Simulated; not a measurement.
# Zn3Br2: one candidate structure, part 2 of 3

Aim: relax Zn3Br2 from this start, anti-tetradymite type (R-3m, No. 166), and see where it ends.

DFT PBE, scalar-relativistic, plane waves, PAW. Earlier steps stand in the parts before.

## (3) Rough relaxation on the coarse mesh

input.yaml

```yaml
crystal:
  lattice:
    - [1.8578313956, 1.0726194563, 8.6119909139]
    - [-1.8578313956, 1.0726194563, 8.6119909139]
    - [0.0, -2.1452389127, 8.6119909139]
  atoms:
    - { symbol: Zn, position: [0.0, 0.0, 0.0] }
    - { symbol: Zn, position: [0.2095, 0.2095, 0.2095] }
    - { symbol: Zn, position: [0.7905, 0.7905, 0.7905] }
    - { symbol: Br, position: [0.4, 0.4, 0.4] }
    - { symbol: Br, position: [0.6, 0.6, 0.6] }
basis:
  ecutwfc: 420
kpoints:
  mp_grid: { grid: [6, 6, 6] }
hamiltonian:
  xc: pbe
scf:
  occupations: { method: gaussian, width: 0.1 }
  lower_state_search: "off"
output:
  forces: true
  stress: true
  eigenvalues: true
relax:
  adjacent_minimum: "off"
  f_tol: 0.04
  max_steps: 70
  cell: { stress_tol: 0.4 }
```

Command:

```bash
> dft run input.yaml --threads 1 --pin off --max-ram 2560MiB --backend cpu --events-out ev --progress --plain --runs-dir out
```

The program printed:

```text
Warning: RAYON_NUM_THREADS=1 ignored (pool sized by the plan → 1); use --threads N
basis.fft_grid_basis auto: the FFT boxes are laid along the combinations [[1, 0, -1], [0, 1, -1], [0, 0, 1]] of the cell's own vectors, 3.716, 3.716 and 8.875 Å long. The dense box has 25×25×60 points. Along the cell's own vectors, as sized, it would have 60×60×60, 5.76 times as many. Of the 12 symmetry operations that the crystal satisfies within crystal.symmetry.tolerance (time reversal apart; of a slab, those that keep its plane) the dense box along the cell's own vectors carries 12, and the one as laid loses 8 of those. basis.fft_grid_basis: typed keeps the cell's own vectors: state it where this run's energies or levels are differenced outside the engine with another run's, or held beside a run that keeps those vectors.
Engine: dft, x86_64-unknown-linux-gnu
Pseudopotentials: kind: paw
Pseudopotential: Zn, paw, valence charge 12, recommended cutoff 420 eV (normal), Zn.paw
Pseudopotential: Br, paw, valence charge 7, recommended cutoff 420 eV (normal), Br.paw
Functional definition: PBE
  parameter kappa = 0.804
  parameter beta = 0.06672455060314922
  exchange = pbe_x(kappa = kappa, mu = beta*pi^2/3)
  correlation = pbe_c(beta = beta)
Crystal: 5 atoms, lattice volume = 102.969 Å³
Basis set: ecut = 420 eV, 2021 PW (Γ), FFT grids on a1−a3, a2−a3, a3, exchange–correlation on 50×50×120 points (8 copies of the dense FFT grid, shifted against one another)
Bands: 30, of which v1, the nominal top of the filled ones, is band 25 counted from 1 (24 counted from 0)
Symmetry: 12 space group operations
Space group: R-3m (ITA 166), of the structure as read, at distance tolerance 4.7e-5 Å
k-points: 32 of 216
Non-local potential: Zn, projectors of the file, l = 0: 2, l = 1: 2, l = 2: 3, l = 3: 1
Non-local potential: Br, projectors of the file, l = 0: 2, l = 1: 2, l = 2: 2
PAW form: soft (Blöchl's): semilocal exchange-correlation on the pseudo side does not see the compensation charge
PAW one-centre angular grid: Zn, 590 points (default); XC on 64 Gauss nodes
PAW one-centre angular grid: Br, 110 points (default); XC on 64 Gauss nodes
Initial density: superposition of atomic densities (neutral atoms: chi_scale 0, normalization atom), corrected by the library's trained network
Initial wavefunctions: pseudopotential atomic-orbital guess
Functional: x = pbe(κ = 0.804, μ = 0.2195149727645171), c = pbe(β = 0.06672455060314922)
SCF iter   1: F=—  HF=-15522.953532 eV  |F-HF|=—  |Δ(HF+E_count)|=         —  Δρ=3.41e-3  dr2=5.01e-2  ethr=1.77e-3  ⟨swp⟩=7.2  Hψ=4458  notcnv=0
preconditioner: auto → Kerker (q_TF=auto, 2.419 Å⁻¹)  [metal: Δε(μ)=0.040 eV  Ē_g=10.090 eV  σ=0.100 eV  W_gap=0.22  n_scr=30 (ndim 8)  ℏωp=25.9 eV  f_vac=0.000  D(μ)=3.03/eV (n_scr^D=30)]
SCF iter   2: F=—  HF=-15522.951497 eV  |F-HF|=—  |Δ(HF+E_count)|=   2.04e-3  Δρ=2.01e-3  dr2=1.50e-2  ethr=1.00e-4  ⟨swp⟩=1.8  Hψ=1337  notcnv=0
SCF iter   3: F=—  HF=-15522.950715 eV  |F-HF|=—  |Δ(HF+E_count)|=   7.81e-4  Δρ=1.14e-3  dr2=1.51e-3  ethr=3.00e-5  ⟨swp⟩=2.3  Hψ=1674  notcnv=0
SCF iter   4: F=—  HF=-15522.950155 eV  |F-HF|=—  |Δ(HF+E_count)|=   5.60e-4  Δρ=3.30e-4  dr2=1.31e-4  ethr=3.02e-6  ⟨swp⟩=2.0  Hψ=1659  notcnv=0  defer=1
SCF iter   5: F=—  HF=-15522.950164 eV  |F-HF|=—  |Δ(HF+E_count)|=   8.77e-6  Δρ=1.06e-4  dr2=2.74e-5  ethr=2.63e-7  ⟨swp⟩=2.5  Hψ=1795  notcnv=0  defer=1
SCF iter   6: F=—  HF=-15522.950169 eV  |F-HF|=—  |Δ(HF+E_count)|=   4.45e-6  Δρ=6.13e-5  dr2=4.61e-6  ethr=5.48e-8  ⟨swp⟩=2.0  Hψ=1634  notcnv=0  defer=1
SCF iter   7: F=—  HF=-15522.950170 eV  |F-HF|=—  |Δ(HF+E_count)|=   1.02e-6  Δρ=5.53e-5  dr2=2.30e-6  ethr=9.22e-9  ⟨swp⟩=2.0  Hψ=1679  notcnv=0  defer=1
SCF iter   8: F=—  HF=-15522.950168 eV  |F-HF|=—  |Δ(HF+E_count)|=   1.17e-6  Δρ=1.22e-5  dr2=2.07e-7  ethr=4.60e-9  ⟨swp⟩=2.0  Hψ=1670  notcnv=0  defer=1
SCF iter   9: F=-15522.950169 eV  HF=-15522.950169 eV  |F-HF|=2.70e-9  |Δ(HF+E_count)|=   8.98e-8  Δρ=2.63e-6  dr2=1.37e-8  ethr=2.00e-10  ⟨swp⟩=8.0  Hψ=4773  notcnv=0
SCF 1 converged in 9 iterations: F = -15522.950169 eV  dr2 = 1.37e-8
relax step   1: F+E_penalty+E_count = -15522.95016856 eV  Δ(F+E_penalty+E_count) = +0.000e0 eV  max|allowed force component| = 1.958e0 eV/Å  Δτ_max = 0.0000 Å  P = +8.188 GPa  Ω = 102.969 Å³  (9 SCF iters, dr2 threshold 1.00e-7 eV, accepted)
Crystal: 5 atoms, lattice volume = 108.465 Å³
Basis set: ecut = 420 eV, 2153 PW (Γ), FFT grids on a1−a3, a2−a3, a3, exchange–correlation on 50×50×120 points (8 copies of the dense FFT grid, shifted against one another)
Initial density: handed on by an earlier stage of this run
Initial wavefunctions: those handed on with the density
iter 1 solved again at ethr=3.66e-4 eV; its pass at ethr=3.10e-3 eV (dr2=1.83e-1 eV) is discarded
SCF iter   1: F=—  HF=-15523.803719 eV  |F-HF|=—  |Δ(HF+E_count)|=         —  Δρ=1.42e-2  dr2=1.82e-1  ethr=3.66e-4  ⟨swp⟩=1.7  Hψ=5525  notcnv=0
preconditioner: auto → Kerker (q_TF=auto, 2.398 Å⁻¹)  [metal: Δε(μ)=0.014 eV  Ē_g=9.867 eV  σ=0.100 eV  W_gap=0.08  n_scr=30 (ndim 8)  ℏωp=25.2 eV  f_vac=0.002  D(μ)=3.27/eV (n_scr^D=30)]
SCF iter   2: F=—  HF=-15523.755889 eV  |F-HF|=—  |Δ(HF+E_count)|=   4.78e-2  Δρ=7.28e-3  dr2=6.28e-2  ethr=3.64e-4  ⟨swp⟩=2.0  Hψ=1089  notcnv=0
SCF iter   3: F=—  HF=-15523.740382 eV  |F-HF|=—  |Δ(HF+E_count)|=   1.55e-2  Δρ=1.46e-3  dr2=3.21e-3  ethr=1.26e-4  ⟨swp⟩=2.0  Hψ=1844  notcnv=0
SCF iter   4: F=—  HF=-15523.740548 eV  |F-HF|=—  |Δ(HF+E_count)|=   1.67e-4  Δρ=1.41e-3  dr2=2.80e-3  ethr=6.42e-6  ⟨swp⟩=2.0  Hψ=1643  notcnv=0
SCF iter   5: F=—  HF=-15523.739722 eV  |F-HF|=—  |Δ(HF+E_count)|=   8.26e-4  Δρ=3.04e-4  dr2=2.18e-4  ethr=5.60e-6  ⟨swp⟩=2.0  Hψ=1618  notcnv=0
SCF iter   6: F=—  HF=-15523.739805 eV  |F-HF|=—  |Δ(HF+E_count)|=   8.21e-5  Δρ=1.66e-4  dr2=4.40e-5  ethr=4.37e-7  ⟨swp⟩=2.1  Hψ=1823  notcnv=0
SCF iter   7: F=—  HF=-15523.739808 eV  |F-HF|=—  |Δ(HF+E_count)|=   3.49e-6  Δρ=1.34e-4  dr2=1.24e-5  ethr=8.79e-8  ⟨swp⟩=2.0  Hψ=1678  notcnv=0
SCF iter   8: F=—  HF=-15523.739801 eV  |F-HF|=—  |Δ(HF+E_count)|=   7.07e-6  Δρ=3.63e-5  dr2=2.63e-6  ethr=2.48e-8  ⟨swp⟩=2.0  Hψ=1696  notcnv=0
SCF iter   9: F=-15523.739802 eV  HF=-15523.739802 eV  |F-HF|=6.14e-8  |Δ(HF+E_count)|=   8.01e-7  Δρ=1.24e-5  dr2=2.20e-7  ethr=1.00e-9  ⟨swp⟩=5.8  Hψ=4750  notcnv=0
SCF 2 converged in 9 iterations: F = -15523.739802 eV  dr2 = 2.20e-7
relax step   2: F+E_penalty+E_count = -15523.73980172 eV  Δ(F+E_penalty+E_count) = -7.896e-1 eV  max|allowed force component| = 1.179e0 eV/Å  Δτ_max = 0.1946 Å  P = +3.194 GPa  Ω = 108.465 Å³  energy of the carried Pulay correction = -1.812e-3 eV  (9 SCF iters, dr2 threshold 5.00e-7 eV, accepted)
Crystal: 5 atoms, lattice volume = 110.353 Å³
Basis set: ecut = 420 eV, 2171 PW (Γ), FFT grids on a1−a3, a2−a3, a3, exchange–correlation on 50×50×120 points (8 copies of the dense FFT grid, shifted against one another)
iter 1 solved again at ethr=2.89e-4 eV; its pass at ethr=3.10e-3 eV (dr2=1.44e-1 eV) is discarded
SCF iter   1: F=—  HF=-15524.121462 eV  |F-HF|=—  |Δ(HF+E_count)|=         —  Δρ=1.34e-2  dr2=1.48e-1  ethr=2.89e-4  ⟨swp⟩=1.0  Hψ=5383  notcnv=0
preconditioner: auto → Kerker (q_TF=auto, 2.391 Å⁻¹)  [metal: Δε(μ)=0.033 eV  Ē_g=9.718 eV  σ=0.100 eV  W_gap=0.18  n_scr=30 (ndim 8)  ℏωp=25.0 eV  f_vac=0.002  D(μ)=2.94/eV (n_scr^D=24)]
SCF iter   2: F=—  HF=-15524.078653 eV  |F-HF|=—  |Δ(HF+E_count)|=   4.28e-2  Δρ=6.87e-3  dr2=4.12e-2  ethr=2.89e-4  ⟨swp⟩=2.9  Hψ=1749  notcnv=0
SCF iter   3: F=—  HF=-15524.065963 eV  |F-HF|=—  |Δ(HF+E_count)|=   1.27e-2  Δρ=1.16e-3  dr2=2.10e-3  ethr=8.24e-5  ⟨swp⟩=2.0  Hψ=1842  notcnv=0
SCF iter   4: F=—  HF=-15524.065695 eV  |F-HF|=—  |Δ(HF+E_count)|=   2.68e-4  Δρ=8.79e-4  dr2=6.21e-4  ethr=4.19e-6  ⟨swp⟩=2.0  Hψ=1745  notcnv=0
SCF iter   5: F=—  HF=-15524.065459 eV  |F-HF|=—  |Δ(HF+E_count)|=   2.37e-4  Δρ=2.20e-4  dr2=1.17e-4  ethr=1.24e-6  ⟨swp⟩=2.0  Hψ=1689  notcnv=0
SCF iter   6: F=—  HF=-15524.065480 eV  |F-HF|=—  |Δ(HF+E_count)|=   2.12e-5  Δρ=9.43e-5  dr2=1.57e-5  ethr=2.34e-7  ⟨swp⟩=2.3  Hψ=1697  notcnv=0
SCF iter   7: F=—  HF=-15524.065480 eV  |F-HF|=—  |Δ(HF+E_count)|=   4.02e-7  Δρ=6.90e-5  dr2=5.04e-6  ethr=3.15e-8  ⟨swp⟩=2.0  Hψ=1676  notcnv=0
SCF iter   8: F=—  HF=-15524.065479 eV  |F-HF|=—  |Δ(HF+E_count)|=   1.49e-6  Δρ=2.19e-5  dr2=9.20e-7  ethr=1.01e-8  ⟨swp⟩=2.0  Hψ=1531  notcnv=0
SCF iter   9: F=-15524.065479 eV  HF=-15524.065479 eV  |F-HF|=7.96e-9  |Δ(HF+E_count)|=   3.75e-7  Δρ=4.83e-6  dr2=5.26e-8  ethr=1.00e-9  ⟨swp⟩=7.6  Hψ=4458  notcnv=0
SCF 3 converged in 9 iterations: F = -15524.065479 eV  dr2 = 5.26e-8
relax step   3: F+E_penalty+E_count = -15524.06547917 eV  Δ(F+E_penalty+E_count) = -3.257e-1 eV  max|allowed force component| = 3.297e-1 eV/Å  Δτ_max = 0.1949 Å  P = +1.510 GPa  Ω = 110.353 Å³  energy of the carried Pulay correction = -2.413e-3 eV  (9 SCF iters, dr2 threshold 5.00e-7 eV, accepted)
[... from here on, the SCF cycles and remarks between the steps are left out ...]
relax step   4: F+E_penalty+E_count = -15524.14291344 eV  Δ(F+E_penalty+E_count) = -7.743e-2 eV  max|allowed force component| = 2.780e-1 eV/Å  Δτ_max = 0.0630 Å  P = +0.176 GPa  Ω = 114.252 Å³  energy of the carried Pulay correction = -3.621e-3 eV  (9 SCF iters, dr2 threshold 5.00e-7 eV, accepted)
relax step   5: F+E_penalty+E_count = -15524.21906174 eV  Δ(F+E_penalty+E_count) = -7.615e-2 eV  max|allowed force component| = 1.077e-1 eV/Å  Δτ_max = 0.1743 Å  P = -0.497 GPa  Ω = 119.786 Å³  energy of the carried Pulay correction = -5.264e-3 eV  (10 SCF iters, dr2 threshold 5.00e-7 eV, accepted)
relax step   6: F+E_penalty+E_count = -15524.22969754 eV  Δ(F+E_penalty+E_count) = -1.064e-2 eV  max|allowed force component| = 6.636e-2 eV/Å  Δτ_max = 0.0525 Å  P = -0.210 GPa  Ω = 120.121 Å³  energy of the carried Pulay correction = -5.361e-3 eV  (9 SCF iters, dr2 threshold 5.00e-7 eV, accepted)
relax step   7: F+E_penalty+E_count = -15524.23437285 eV  Δ(F+E_penalty+E_count) = -4.675e-3 eV  max|allowed force component| = 1.171e-1 eV/Å  Δτ_max = 0.1226 Å  P = +0.641 GPa  Ω = 121.412 Å³  energy of the carried Pulay correction = -5.732e-3 eV  (11 SCF iters, dr2 threshold 2.75e-7 eV, accepted)
relax step   8: F+E_penalty+E_count = -15524.24009953 eV  Δ(F+E_penalty+E_count) = -5.727e-3 eV  max|allowed force component| = 7.078e-2 eV/Å  Δτ_max = 0.0463 Å  P = +0.240 GPa  Ω = 121.166 Å³  energy of the carried Pulay correction = -5.661e-3 eV  (10 SCF iters, dr2 threshold 5.00e-7 eV, accepted)
relax step   9: F+E_penalty+E_count = -15524.25344618 eV  Δ(F+E_penalty+E_count) = -1.335e-2 eV  max|allowed force component| = 5.926e-2 eV/Å  Δτ_max = 0.0418 Å  P = +0.158 GPa  Ω = 123.432 Å³  energy of the carried Pulay correction = -6.303e-3 eV  (9 SCF iters, dr2 threshold 5.00e-7 eV, accepted)
relax step  10: F+E_penalty+E_count = -15524.22633408 eV  Δ(F+E_penalty+E_count) = +2.711e-2 eV  max|allowed force component| = 3.100e-1 eV/Å  Δτ_max = 0.1655 Å  P = +0.934 GPa  Ω = 131.755 Å³  energy of the carried Pulay correction = -8.556e-3 eV  (8 SCF iters, dr2 threshold 5.00e-7 eV, rejected (line search))
relax step  11: F+E_penalty+E_count = -15524.26405684 eV  Δ(F+E_penalty+E_count) = -1.061e-2 eV  max|allowed force component| = 1.084e-2 eV/Å  Δτ_max = 0.0525 Å  P = +0.164 GPa  Ω = 126.469 Å³  energy of the carried Pulay correction = -7.144e-3 eV  (9 SCF iters, accepted)
relax step  12: F+E_penalty+E_count = -15524.26504765 eV  Δ(F+E_penalty+E_count) = -9.908e-4 eV  max|allowed force component| = 5.805e-3 eV/Å  Δτ_max = 0.0170 Å  P = -0.024 GPa  Ω = 128.007 Å³  energy of the carried Pulay correction = -7.561e-3 eV  (8 SCF iters, accepted)
Basis set: ecut = 420 eV, 2509 PW (Γ), FFT grids on a1−a3, a2−a3, a3, exchange–correlation on 54×54×144 points (8 copies of the dense FFT grid, shifted against one another)
Initial wavefunctions: pseudopotential atomic-orbital guess (no wavefunctions were taken with the density)
iter 1 solved again at ethr=1.11e-6 eV; its pass at ethr=3.10e-3 eV (dr2=5.53e-4 eV) is discarded
SCF iter   1: F=—  HF=-15524.232303 eV  |F-HF|=—  |Δ(HF+E_count)|=         —  Δρ=1.51e-3  dr2=1.15e-4  ethr=1.11e-6  ⟨swp⟩=3.1  Hψ=7386  notcnv=0
preconditioner: auto → LDOS  [metal: Δε(μ)=0.011 eV  Ē_g=9.558 eV  σ=0.100 eV  W_gap=0.06  n_scr=30 (ndim 8)  ℏωp=23.2 eV  f_vac=0.015  D(μ)=2.02/eV (n_scr^D=4)  β→1.0]
SCF iter   2: F=—  HF=-15524.274526 eV  |F-HF|=—  |Δ(HF+E_count)|=   4.22e-2  Δρ=2.08e-4  dr2=6.68e-5  ethr=2.30e-7  ⟨swp⟩=2.1  Hψ=1772  notcnv=0
SCF iter   3: F=—  HF=-15524.274424 eV  |F-HF|=—  |Δ(HF+E_count)|=   1.02e-4  Δρ=1.63e-4  dr2=2.00e-5  ethr=1.34e-7  ⟨swp⟩=2.0  Hψ=1699  notcnv=0
SCF iter   4: F=—  HF=-15524.274467 eV  |F-HF|=—  |Δ(HF+E_count)|=   4.31e-5  Δρ=4.71e-5  dr2=1.51e-6  ethr=4.00e-8  ⟨swp⟩=2.0  Hψ=1655  notcnv=0
SCF iter   5: F=—  HF=-15524.274493 eV  |F-HF|=—  |Δ(HF+E_count)|=   2.62e-5  Δρ=1.62e-5  dr2=3.08e-7  ethr=3.03e-9  ⟨swp⟩=2.0  Hψ=1563  notcnv=0
SCF iter   6: F=—  HF=-15524.274495 eV  |F-HF|=—  |Δ(HF+E_count)|=   1.62e-6  Δρ=9.24e-6  dr2=1.22e-7  ethr=6.15e-10  ⟨swp⟩=2.1  Hψ=1708  notcnv=0
SCF iter   7: F=—  HF=-15524.274495 eV  |F-HF|=—  |Δ(HF+E_count)|=   2.72e-9  Δρ=3.82e-6  dr2=2.63e-8  ethr=2.43e-10  ⟨swp⟩=2.0  Hψ=1687  notcnv=0
SCF iter   8: F=-15524.274495 eV  HF=-15524.274495 eV  |F-HF|=8.62e-10  |Δ(HF+E_count)|=   2.17e-9  Δρ=9.06e-7  dr2=2.22e-9  ethr=6.40e-12  ⟨swp⟩=4.1  Hψ=4573  notcnv=0
SCF 13 converged in 8 iterations: F = -15524.274495 eV  dr2 = 2.22e-9
relax step  13: F+E_penalty+E_count = -15524.27449493 eV  Δ(F+E_penalty+E_count) = -9.447e-3 eV  max|allowed force component| = 1.273e-3 eV/Å  Δτ_max = 0.0000 Å  P = +0.044 GPa  Ω = 128.007 Å³  stress off target by 1.65e-1 GPa  SCF on the basis re-selected at this cell (its energy is not comparable with the rows above)  (8 SCF iters)
basis re-selected at this cell: Δ(F+E_penalty+E_count) = -9.447e-3 eV, ΔP = +0.068 GPa vs the last step (what re-selecting the basis moved, of the pressure what is left beyond the Pulay correction that the steps carried, after the strain that the cell walked since its last selection, with what the two solves' SCF thresholds leave and, on support functions, any second-order correction that the steps lacked; it is no measure of the basis error at this ecutwfc). The dense FFT grid was sized anew with the basis: this SCF ran on 27×27×72 points, the steps before it on 25×25×60, so part of this shift can come from that change (see relax.cell in the input reference). This SCF's stress stands 1.65e-1 GPa from its target on what of the cell is left free (relax.cell.stress_tol is 4.00e-1 GPa) and its largest allowed force component is 1.27e-3 eV/Å (relax.f_tol is 4.00e-2 eV/Å): within both
SCF converged after 8 iterations
Free energy (F): -15524.274495 eV
Harris-Foulkes:  -15524.274495 eV  (|F-HF|=8.62e-10)
Internal energy: -15524.264367 eV  (E = F + TS)
E sigma→0 (E₀):  -15524.269431 eV
Entropy (-TS):   -0.010128 eV (-2.026 meV/atom)
Fermi energy:    5.993591 eV
--- Per-component energies (eV) ---
  E_band       = -61.811857
  E_kinetic    = 654.531482
  E_local      = -6583.495107  (includes V_loc(G=0)·N_el)
  E_nonlocal   = 1981.035126
  E_hartree    = 2727.128031
  E_xc         = -935.832707
  E_vxc        = -356.381629  (∫ρ·V_xc dr)
  E_paw        = -9975.526211  (= ΣΔE_a)
  E_vpaw       = -1211.758738  (= ΣTr[D̂ρ^β])
  E_aug_tail   = -0.001038  (compensation charges beyond the density's cutoff)
  E_ewald      = -3392.103944
  E_smearing   = -0.010128  (= −TS)
  E_closure    = -0.000000  (closes the sum)
  Σ components = -15524.274495   (vs F -15524.274495, Δ=0.00e0)
--- Forces (eV/Å), atoms counted from 1 ---
  atom   1  Zn    -0.00000000     0.00000000    -0.00000000
  atom   2  Zn     0.00000000    -0.00000000     0.00127280
  atom   3  Zn    -0.00000000     0.00000000    -0.00127280
  atom   4  Br     0.00000000    -0.00000000     0.00117959
  atom   5  Br    -0.00000000     0.00000000    -0.00117959
  max |Σ_I F_I| component: 9.25e-18 eV/Å
--- Stress (GPa, compression-positive) ---
       -0.015651       0.000000      -0.000000
        0.000000      -0.015651      -0.000000
       -0.000000      -0.000000       0.164647
  P = ⅓ Tr σ = 0.0444 GPa (0.444 kbar)
--- Band table (eV; the first three rows and the last of 32) ---
  k-point 0: bands = ["-10.8573", "-10.3385", "-2.2952", "-2.2952", "-2.2461", "-2.0729", "-2.0729", "-1.7288", "-1.7288", "-1.5804", "-1.5804", "-1.5646", "-1.3934", "-0.9321", "-0.9321", "-0.9171", "-0.9171", "-0.9147", "0.3626", "1.7429", "2.4429", "2.4429", "2.6235", "2.6235", "5.9993", "6.1610", "8.4780", "10.3831", "10.3831", "10.4879"]
  k-point 1: bands = ["-10.7512", "-10.3000", "-2.2766", "-2.2752", "-2.1908", "-2.0890", "-2.0732", "-1.7393", "-1.7313", "-1.5836", "-1.5169", "-1.4630", "-1.3650", "-1.0040", "-0.9936", "-0.9100", "-0.8736", "-0.7449", "0.2076", "1.5707", "1.9797", "2.0856", "2.2639", "2.6871", "6.1564", "6.7005", "8.2083", "8.9710", "9.6016", "9.8213"]
  k-point 2: bands = ["-10.5088", "-10.2371", "-2.2532", "-2.2215", "-2.1418", "-2.0925", "-2.0502", "-1.7154", "-1.7134", "-1.5828", "-1.4832", "-1.3959", "-1.2646", "-1.1002", "-1.0171", "-0.9917", "-0.8469", "-0.5634", "0.0991", "0.7757", "1.6125", "1.9667", "2.2758", "2.6163", "4.9297", "6.4924", "7.0912", "8.6513", "9.0870", "10.5280"]
  k-point 31: bands = ["-10.8559", "-10.3405", "-2.2951", "-2.2951", "-2.2245", "-2.0730", "-2.0730", "-1.7291", "-1.7291", "-1.5804", "-1.5804", "-1.5389", "-1.3936", "-0.9321", "-0.9321", "-0.9169", "-0.9169", "-0.6545", "-0.3405", "2.4430", "2.4430", "2.6015", "2.6235", "2.6235", "4.5631", "7.5443", "8.0402", "10.1186", "10.1186", "10.8879"]
--- Relaxed structure (12 steps of the walk, 11 accepted, 1 SCFs on fresh bases) ---
  F+E_penalty+E_count = -15524.27449493 eV   max|allowed force component| = 1.273e-3 eV/Å   (the final SCF, on the basis selected at the relaxed cell)
  cell:  # Å, volume = 128.0072 Å³
    - [1.9920054360171282, 1.1500848746936656, 9.312425777239813]
    - [-1.9920054360171282, 1.1500848746936656, 9.312425777239813]
    - [-1.1135324570447305e-33, -2.300169749441397, 9.312425777233136]
  atoms:
    - { symbol: Zn, position: [4.834348275477523e-19, 4.834348275477514e-19, 4.834348275617842e-19] }
    - { symbol: Zn, position: [0.18407537792748424, 0.18407537792748424, 0.18407537792748419] }
    - { symbol: Zn, position: [0.8159246220725159, 0.8159246220725159, 0.815924622072516] }
    - { symbol: Br, position: [0.3859279092837485, 0.3859279092837485, 0.3859279092837485] }
    - { symbol: Br, position: [0.6140720907162516, 0.6140720907162516, 0.6140720907162517] }
```

Run time: 2.6 min. Hardware: 1 thread of Intel Xeon Platinum 8259CL at 2.50GHz (Skylake/Cascade Lake), shared host; peak memory 0.5 GiB.

The steps of the relaxation:

```csv
step,energy from step 1 (eV/cell),largest force component (eV/Å),pressure (GPa),volume (Å³)
1,0.0000,1.9580,8.19,102.97
2,-0.7896,1.1788,3.19,108.46
3,-1.1153,0.3297,1.51,110.35
4,-1.1927,0.2780,0.18,114.25
5,-1.2689,0.1077,-0.50,119.79
6,-1.2795,0.0664,-0.21,120.12
7,-1.2842,0.1171,0.64,121.41
8,-1.2899,0.0708,0.24,121.17
9,-1.3033,0.0593,0.16,123.43
10,-1.2762,0.3100,0.93,131.76
11,-1.3139,0.0108,0.16,126.47
12,-1.3149,0.0058,-0.02,128.01
13,-1.3243,0.0013,0.04,128.01
```

Step 1 is the start. Step 13 repeats the geometry before it on a plane-wave basis chosen anew for that cell, so its energy need not be comparable with the rows above. Step 10 was tried and not accepted.

Lengths and angles in the start's conventional setting:

|  | before | after | change |
| --- | --- | --- | --- |
| a (Å) | 3.716 | 3.984 | +7.2 % |
| b (Å) | 3.716 | 3.984 | +7.2 % |
| c (Å) | 25.836 | 27.937 | +8.1 % |
| volume (Å³/atom) | 20.59 | 25.60 | +24.3 % |
| shortest distance (Å) | 2.605 | 2.497 | -4.1 % |
| space group (0.01 Å) | R-3m | R-3m | same |

The end holds layers, chains or molecules that no bond joins, and this functional has no dispersion term, so the space between them comes out too large.

Forces and stress were held to the start's 12 operations: a distortion of lower symmetry was not tested.

(Continued in part 3 of 3.)
